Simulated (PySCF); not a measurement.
# C3H7BN2: a tour of settings

Which settings matter for C3H7BN2 (`CC#CB(N)N`)?

Programs: PySCF 2.14.0, with density-fitted response routines of our own. Each step states its level of theory. These are calculated values for one molecule in the gas phase, unless marked as measured. Atoms count from 0, in the outputs and in this text.

### Step 1. The molecule as given

13 atoms, charge 0, multiplicity 1; geometry from: GFN2-xTB.

Bonds of the start (Å): C0–C1 1.45, C1–C2 1.20, C2–B3 1.53, B3–N4 1.41, B3–N5 1.41, C0–H6 1.09, C0–H7 1.09, C0–H8 1.09, N4–H9 1.00, N4–H10 1.00, N5–H11 1.00, N5–H12 1.00.

### Step 2. NMR shieldings: PBE0/pcSseg-0

Job settings and geometry (Å):

```
{"job": {"kind": "nmr", "xc": "PBE0", "basis": "pcSseg-0", "pop": true, "scf": {"conv": 1e-11}}, "charge": 0, "multiplicity": 1}
C      2.854019     0.399691    -0.346126
C      1.419679     0.199369    -0.283041
C      0.227603     0.035246    -0.234450
B     -1.283154    -0.177374    -0.165737
N     -2.151236     0.920567    -0.306529
N     -1.792187    -1.472248     0.041131
H      3.203056     0.277312    -1.372055
H      3.364853    -0.326966     0.286560
H      3.110165     1.404005    -0.006892
H     -3.151956     0.843431    -0.270530
H     -1.826580     1.857910    -0.453857
H     -1.205725    -2.280142     0.136086
H     -2.772926    -1.680314     0.096463
```

Method: GIAO PBE0/pcSseg-0 NMR shielding, non-relativistic, gas phase.

Launch:

```bash
$ OMP_NUM_THREADS=1 python probes_run.py task.json out
```

One launch serves the whole session: the jobs run in the order shown.

Standard output:

```text
final grid: 104424 points
cycle   1  E = -252.0160604111  dE =  6.510e-01  |g| = 4.611e-01  |ddm| = 3.672e+00
cycle   2  E = -251.9835518094  dE =  3.251e-02  |g| = 5.959e-01  |ddm| = 9.887e-01
cycle   3  E = -252.0614822026  dE = -7.793e-02  |g| = 1.783e-01  |ddm| = 6.518e-01
cycle   4  E = -252.0693905887  dE = -7.908e-03  |g| = 3.426e-02  |ddm| = 2.451e-01
cycle   5  E = -252.0696298681  dE = -2.393e-04  |g| = 1.149e-02  |ddm| = 3.775e-02
cycle   6  E = -252.0696646363  dE = -3.477e-05  |g| = 8.438e-04  |ddm| = 1.378e-02
cycle   7  E = -252.0696648044  dE = -1.681e-07  |g| = 2.926e-04  |ddm| = 1.364e-03
cycle   8  E = -252.0696648287  dE = -2.435e-08  |g| = 3.886e-05  |ddm| = 3.927e-04
cycle   9  E = -252.0696648291  dE = -3.343e-10  |g| = 1.270e-05  |ddm| = 5.087e-05
cycle  10  E = -252.0696648291  dE = -4.047e-11  |g| = 2.314e-06  |ddm| = 1.616e-05
cycle  11  E = -252.0696648291  dE = -6.253e-13  |g| = 1.252e-06  |ddm| = 2.812e-06
converged SCF energy = -252.0696648291

GIAO shielding tensors (ppm)
atom      isotropic    diamagn.    paramagn.     s11        s22        s33       span
  0 C      189.077     240.452     -51.375    181.613    182.045    203.573     21.961
  1 C       90.494     291.342    -200.847      6.396      7.145    257.942    251.547
  2 C      100.479     277.134    -176.655      9.861     15.305    276.272    266.412
  3 B       89.981     183.433     -93.452     59.508     85.535    124.900     65.392
  4 N      203.448     323.931    -120.483    147.000    214.369    248.975    101.976
  5 N      203.194     323.999    -120.805    146.585    214.095    248.902    102.318
  6 H       31.277      27.041       4.236     26.412     29.640     37.779     11.367
  7 H       31.261      27.347       3.913     26.201     29.797     37.784     11.583
  8 H       31.256      27.296       3.960     26.185     29.803     37.780     11.594
  9 H       31.613      30.428       1.185     25.890     28.498     40.451     14.561
 10 H       31.175      32.222      -1.047     25.341     28.699     39.485     14.143
 11 H       31.174      32.371      -1.197     25.339     28.730     39.454     14.116
 12 H       31.620      30.492       1.128     25.897     28.490     40.472     14.575
```

Wall time 6.5 s (1 thread of AMD EPYC 9R14, shared host).

Shifts follow as δ = σ(reference) − σ, with reference shieldings (ppm) from runs at the same level and on the same kind of geometry: 1H TMS 33.29, 13C TMS 195.8, 15N NH3 269.1, 11B BF3·OEt2 104.1. The references are single molecules in the gas phase, so shifts against H2O, NH3, PH3, H3PO4 or CFCl3 are not on the usual liquid scales and can be off by tens of ppm. Atoms listed in one row are averaged.

```
            atoms                              environment  σ (ppm)  δ (ppm)
               C1                            alkyne carbon     90.5    105.3
               C2                            alkyne carbon    100.5     95.3
               C0                propargylic methyl carbon    189.1      6.7
       H6, H7, H8  hydrogen on a propargylic methyl carbon    31.26     2.03
H9, H10, H11, H12       hydrogen on a nitrogen bonded to B    31.40     1.90
               B3                   boron bonded to C, 2 N     90.0     14.1
           N4, N5                nitrogen bonded to B, 2 H    203.3     65.8
```

Charges from the same density, by scheme (e):

```
 atoms  Mulliken    IAO  Hirshfeld  ESP fit
    C0     -0.57  -0.45      -0.08    -0.69
    C1     -0.20  -0.03      -0.06     0.34
    C2     -0.41  -0.17      -0.15    -0.69
    B3      0.93   0.22       0.14     0.98
N4, N5     -0.88  -0.55      -0.25    -1.13
```

Mayer bond orders: C0–C1 0.87, C1–C2 3.13, C2–B3 0.87, B3–N4 1.07, B3–N5 1.07.

Orbitals, density, ELF and potential are computed afterwards from the orbital file.

Frontier orbitals at PBE0/pcSseg-0, with the share of their density that lies nearest to each atom:

```
orbital  energy (eV)                    lies on
   HOMO        -6.50     N4, N5 about 40 % each
   LUMO         1.04  C1 29 %; C2 23 %; B3 22 %
```

ELF in a plane through or near 10 of the atoms.

Values, 10 rows by 14 columns:
```
0.00 0.00 0.00 0.00 0.00 0.00 0.00 0.00 0.00 0.00 0.00 0.00 0.00 0.00
0.00 0.00 0.00 0.00 0.00 0.00 0.00 0.00 0.00 0.00 0.00 0.00 0.00 0.00
0.00 0.00 0.00 0.00 0.00 0.00 0.00 0.01 0.95 0.86 0.04 0.00 0.00 0.00
0.00 0.00 0.25 0.74 0.06 0.10 0.42 0.01 0.81 0.78 0.87 0.93 0.00 0.00
0.00 0.01 0.42 0.91 0.50 0.71 0.80 0.71 0.51 0.74 0.80 0.82 0.00 0.00
0.00 0.01 0.28 0.49 0.67 0.10 0.70 0.74 0.17 0.60 0.10 0.04 0.00 0.00
0.00 0.00 0.48 0.93 0.22 0.49 0.65 0.24 0.39 0.75 0.98 0.99 0.00 0.00
0.00 0.00 0.01 0.13 0.01 0.01 0.02 0.00 0.99 0.92 0.32 0.31 0.00 0.00
0.00 0.00 0.00 0.00 0.00 0.00 0.00 0.00 0.24 0.20 0.00 0.00 0.00 0.00
0.00 0.00 0.00 0.00 0.00 0.00 0.00 0.00 0.00 0.00 0.00 0.00 0.00 0.00
```
The map spans 11.7 Å across and 9.4 Å up, centred on the molecule. Atoms in the plane (x, y in Å): C0 (-2.9, 0.0), C1 (-1.4, 0.0), C2 (-0.2, 0.0), B3 (1.3, 0.0), N4 (2.0, 1.2), N5 (2.0, -1.2), H9 (3.0, 1.3), H10 (1.5, 2.1), H11 (1.5, -2.1), H12 (3.0, -1.3).

log10 of the density (e/Å³) in the same plane.

Ten even steps from '0' (-4.0) to '9' (2.5):
```
0000000000000000000000000000
0000000000000000000000000000
0000000000000000111100000000
0000000000000011232211000000
0000000000000013444332100000
0001122222222224565544320000
0002234333333334566655421000
0012455544444444569666431000
0023456655555555566655421000
0023456766766666666544321000
0023456666666766666544321000
0023456655555555566655421000
0012445544444444569666431000
0002233333333334566655421000
0001122221222224565544310000
0000000000000013444332100000
0000000000000011232211000000
0000000000000000111100000000
0000000000000000000000000000
0000000000000000000000000000
```
The map spans 11.7 Å across and 9.4 Å up, centred on the molecule. Atoms in the plane (x, y in Å): C0 (-2.9, 0.0), C1 (-1.4, 0.0), C2 (-0.2, 0.0), B3 (1.3, 0.0), N4 (2.0, 1.2), N5 (2.0, -1.2), H9 (3.0, 1.3), H10 (1.5, 2.1), H11 (1.5, -2.1), H12 (3.0, -1.3).

On the surface of density 0.002 e/bohr³ the electrostatic potential runs from -1.29 V near C2 to 1.66 V near H9.

### Step 3. Indirect couplings: HF/def2-SVP

The job, as its differences from that of step 2:

```diff
@@ -1,2 +1,2 @@
-{"job": {"kind": "nmr", "xc": "PBE0", "basis": "pcSseg-0", "pop": true, "scf": {"conv": 1e-11}}, "charge": 0, "multiplicity": 1}
+{"job": {"kind": "j", "xc": "HF", "basis": "def2-SVP", "grid": 0, "scf": {"max_cycle": 67}}, "charge": 0, "multiplicity": 1}
 C      2.854019     0.399691    -0.346126
```

With the program's defaults for keys left out, this is: HF/def2-SVP indirect spin-spin coupling, non-relativistic, gas phase.

Standard output:

```text
final grid: 10808 points
cycle   1  E = -251.0548433766  dE =  1.177e+00  |g| = 4.732e-01  |ddm| = 3.640e+00
cycle   2  E = -251.1214800900  dE = -6.664e-02  |g| = 2.020e-01  |ddm| = 7.539e-01
cycle   3  E = -251.1307011097  dE = -9.221e-03  |g| = 9.436e-02  |ddm| = 2.526e-01
cycle   4  E = -251.1332074573  dE = -2.506e-03  |g| = 2.022e-02  |ddm| = 1.296e-01
cycle   5  E = -251.1333115962  dE = -1.041e-04  |g| = 3.495e-03  |ddm| = 2.526e-02
cycle   6  E = -251.1333176669  dE = -6.071e-06  |g| = 1.168e-03  |ddm| = 8.160e-03
cycle   7  E = -251.1333184244  dE = -7.575e-07  |g| = 4.859e-04  |ddm| = 1.916e-03
cycle   8  E = -251.1333187023  dE = -2.780e-07  |g| = 2.286e-04  |ddm| = 1.217e-03
cycle   9  E = -251.1333187984  dE = -9.607e-08  |g| = 9.566e-05  |ddm| = 7.491e-04
cycle  10  E = -251.1333188160  dE = -1.756e-08  |g| = 2.798e-05  |ddm| = 3.930e-04
cycle  11  E = -251.1333188168  dE = -8.399e-10  |g| = 4.793e-06  |ddm| = 9.609e-05
converged SCF energy = -251.1333188168

Indirect spin-spin couplings (Hz)
  i      j    bonds     total        FC       PSO       DSO        SD
  0 C    1 C    1    287.168   288.556    -1.560     0.172         -
  0 C    2 C    2    -59.038   -58.733    -0.163    -0.143         -
  0 C    3 B    3     22.225    22.184     0.071    -0.062     0.032
  0 C    4 N    4      4.644     4.637    -0.006     0.016    -0.003
  0 C    5 N    4      4.715     4.707    -0.006     0.016    -0.003
  0 C    6 H    1    225.986   224.533     0.892     0.561         -
  0 C    7 H    1    226.288   224.841     0.886     0.561         -
  0 C    8 H    1    226.267   224.820     0.886     0.561         -
  0 C    9 H    5     -0.187    -0.094     0.160    -0.252         -
  0 C   10 H    5      0.921     0.969     0.029    -0.076         -
  0 C   11 H    5      0.924     0.972     0.027    -0.075         -
  0 C   12 H    5     -0.223    -0.130     0.160    -0.253         -
  1 C    2 C    1    673.564   663.466     9.985     0.113         -
  1 C    3 B    2    -47.588   -49.093     1.113    -0.111     0.504
  1 C    4 N    3    -17.784   -17.752     0.112     0.023    -0.167
  1 C    5 N    3    -18.004   -17.975     0.118     0.023    -0.170
  1 C    6 H    2    -88.120   -87.807    -0.124    -0.189         -
  1 C    7 H    2    -85.554   -85.202    -0.158    -0.193         -
  1 C    8 H    2    -85.482   -85.131    -0.157    -0.194         -
  1 C    9 H    4      1.366     1.446     0.332    -0.412         -
  1 C   10 H    4     -3.584    -3.437    -0.056    -0.091         -
  1 C   11 H    4     -3.606    -3.452    -0.067    -0.087         -
  1 C   12 H    4      1.460     1.543     0.330    -0.413         -
  2 C    3 B    1    288.957   289.418    -1.123     0.321     0.340
  2 C    4 N    2     11.065    11.037    -0.088    -0.007     0.123
  2 C    5 N    2     11.321    11.294    -0.091    -0.007     0.125
  2 C    6 H    3     58.858    58.643     0.629    -0.415         -
  2 C    7 H    3     57.434    57.214     0.639    -0.418         -
  2 C    8 H    3     57.389    57.172     0.634    -0.417         -
  2 C    9 H    3     10.858    11.014     0.334    -0.490         -
  2 C   10 H    3      7.143     6.989     0.062     0.092         -
  2 C   11 H    3      7.178     7.018     0.066     0.095         -
  2 C   12 H    3     10.736    10.890     0.337    -0.491         -
  3 B    4 N    1    -91.247   -92.901     1.883    -0.104    -0.125
  3 B    5 N    1    -91.150   -92.806     1.885    -0.104    -0.125
  3 B    6 H    4    -14.220   -14.146     0.117    -0.201     0.010
  3 B    7 H    4    -14.205   -14.136     0.122    -0.204     0.012
  3 B    8 H    4    -14.227   -14.159     0.123    -0.204     0.013
  3 B    9 H    2     -3.310    -2.200    -0.149    -0.822    -0.140
  3 B   10 H    2     -5.326    -4.245    -0.170    -0.794    -0.117
  3 B   11 H    2     -5.316    -4.235    -0.171    -0.793    -0.117
  3 B   12 H    2     -3.287    -2.176    -0.147    -0.824    -0.140
  4 N    5 N    2      2.134     2.050    -0.090    -0.004     0.178
  4 N    6 H    5     -2.765    -2.804    -0.028     0.056     0.011
  4 N    7 H    5     -3.240    -3.271    -0.044     0.072     0.003
  4 N    8 H    5     -3.360    -3.397    -0.012     0.038     0.011
  4 N    9 H    1   -125.378  -122.244    -2.720    -0.285    -0.129
  4 N   10 H    1   -129.960  -127.021    -2.528    -0.278    -0.133
  4 N   11 H    3     -4.463    -4.602    -0.124     0.252     0.011
  4 N   12 H    3     -0.872    -1.075     0.088     0.035     0.079
  5 N    6 H    5     -2.805    -2.844    -0.027     0.055     0.011
  5 N    7 H    5     -3.381    -3.419    -0.012     0.039     0.012
  5 N    8 H    5     -3.317    -3.348    -0.045     0.073     0.003
  5 N    9 H    3     -0.885    -1.088     0.089     0.034     0.079
  5 N   10 H    3     -4.472    -4.611    -0.124     0.252     0.011
  5 N   11 H    1   -129.949  -127.009    -2.527    -0.279    -0.133
  5 N   12 H    1   -125.303  -122.167    -2.721    -0.285    -0.130
  6 H    7 H    2    -37.493   -36.898     2.303    -2.898         -
  6 H    8 H    2    -37.458   -36.863     2.301    -2.897         -
  6 H    9 H    6     -0.720    -0.407     0.565    -0.878         -
  6 H   10 H    6     -0.941    -0.787     0.165    -0.320         -
  6 H   11 H    6     -0.938    -0.790     0.148    -0.295         -
  6 H   12 H    6     -0.705    -0.392     0.564    -0.877         -
  7 H    8 H    2    -36.356   -35.755     2.307    -2.909         -
  7 H   10 H    6     -0.836    -0.588     0.384    -0.632         -
  7 H   11 H    6     -0.624    -0.583    -0.101     0.061         -
  8 H   10 H    6     -0.611    -0.571    -0.105     0.066         -
  8 H   11 H    6     -0.828    -0.578     0.390    -0.641         -
  9 H   10 H    2    -12.454   -11.993     5.050    -5.511         -
  9 H   11 H    4     -0.655     0.150     1.525    -2.329         -
  9 H   12 H    4      0.557     0.234    -0.793     1.117         -
 10 H   11 H    4      2.005     2.832     1.638    -2.464         -
 10 H   12 H    4     -0.656     0.149     1.525    -2.330         -
 11 H   12 H    2    -12.475   -12.015     5.049    -5.508         -
```

Run time: 4.3 s. Hardware: 1 thread of AMD EPYC 9R14, shared host.

It converged, yet the result is unsound: Hartree-Fock couplings across multiple bonds can't be trusted. Its HOMO lies at -9.84 eV, against -6.50 eV in step 2 (PBE0/pcSseg-0), a different level, so the two don't compare directly.

### Step 4. Nuclear shieldings: HSE06/pcSseg-1

The job, as its differences from that of step 3:

```diff
@@ -1,2 +1,2 @@
-{"job": {"kind": "j", "xc": "HF", "basis": "def2-SVP", "grid": 0, "scf": {"max_cycle": 67}}, "charge": 0, "multiplicity": 1}
+{"job": {"kind": "nmr", "xc": "HSE06", "basis": "pcSseg-1", "pop": true, "grid": 1, "scf": {"conv": 1e-11}}, "charge": 0, "multiplicity": 1}
 C      2.854019     0.399691    -0.346126
```

With the program's defaults for keys left out, this is: GIAO HSE06/pcSseg-1 NMR shielding, non-relativistic, gas phase.

Standard output:

```text
final grid: 48264 points
cycle   1  E = -252.5301227924  dE =  7.048e-01  |g| = 6.035e-01  |ddm| = 3.422e+00
cycle   2  E = -252.4664159154  dE =  6.371e-02  |g| = 7.935e-01  |ddm| = 1.190e+00
cycle   3  E = -252.6054664083  dE = -1.391e-01  |g| = 2.358e-01  |ddm| = 7.469e-01
cycle   4  E = -252.6197898127  dE = -1.432e-02  |g| = 4.191e-02  |ddm| = 2.051e-01
cycle   5  E = -252.6201110121  dE = -3.212e-04  |g| = 1.782e-02  |ddm| = 3.600e-02
cycle   6  E = -252.6201888559  dE = -7.784e-05  |g| = 1.935e-03  |ddm| = 1.660e-02
cycle   7  E = -252.6201898149  dE = -9.589e-07  |g| = 4.303e-04  |ddm| = 2.125e-03
cycle   8  E = -252.6201898591  dE = -4.428e-08  |g| = 1.225e-04  |ddm| = 5.478e-04
cycle   9  E = -252.6201898626  dE = -3.433e-09  |g| = 2.131e-05  |ddm| = 9.246e-05
cycle  10  E = -252.6201898627  dE = -9.823e-11  |g| = 6.946e-06  |ddm| = 1.940e-05
cycle  11  E = -252.6201898627  dE = -1.103e-11  |g| = 2.320e-06  |ddm| = 6.488e-06
cycle  12  E = -252.6201898627  dE = -5.684e-13  |g| = 8.932e-07  |ddm| = 1.775e-06
converged SCF energy = -252.6201898627

GIAO shielding tensors (ppm)
atom      isotropic    diamagn.    paramagn.     s11        s22        s33       span
  0 C      180.426     251.745     -71.319    172.563    173.036    195.681     23.118
  1 C       83.512     275.874    -192.361     -5.246     -1.058    256.842    262.088
  2 C       96.997     255.900    -158.903      3.543     11.988    275.460    271.917
  3 B       82.067     195.186    -113.120     51.422     81.058    113.719     62.297
  4 N      199.189     316.863    -117.674    144.937    205.181    247.449    102.512
  5 N      198.928     316.918    -117.990    144.552    204.873    247.359    102.807
  6 H       29.698      28.025       1.673     24.785     27.993     36.314     11.528
  7 H       29.714      28.878       0.836     24.689     28.094     36.358     11.668
  8 H       29.709      28.741       0.968     24.677     28.097     36.353     11.675
  9 H       29.714      30.594      -0.880     23.851     26.971     38.319     14.468
 10 H       29.336      32.151      -2.815     23.351     27.241     37.416     14.066
 11 H       29.332      32.270      -2.937     23.348     27.266     37.383     14.035
 12 H       29.722      30.659      -0.937     23.861     26.967     38.339     14.477
```

Wall time 13 s (1 thread of AMD EPYC 9R14, shared host); peak memory 0.71 GiB.

Key values: δ C1 102.7, C2 89.2, C0 5.8, B3 17.7, H9 2.19, H6 2.01 ppm (means over like atoms).

(Continued in part 2 of 2.)
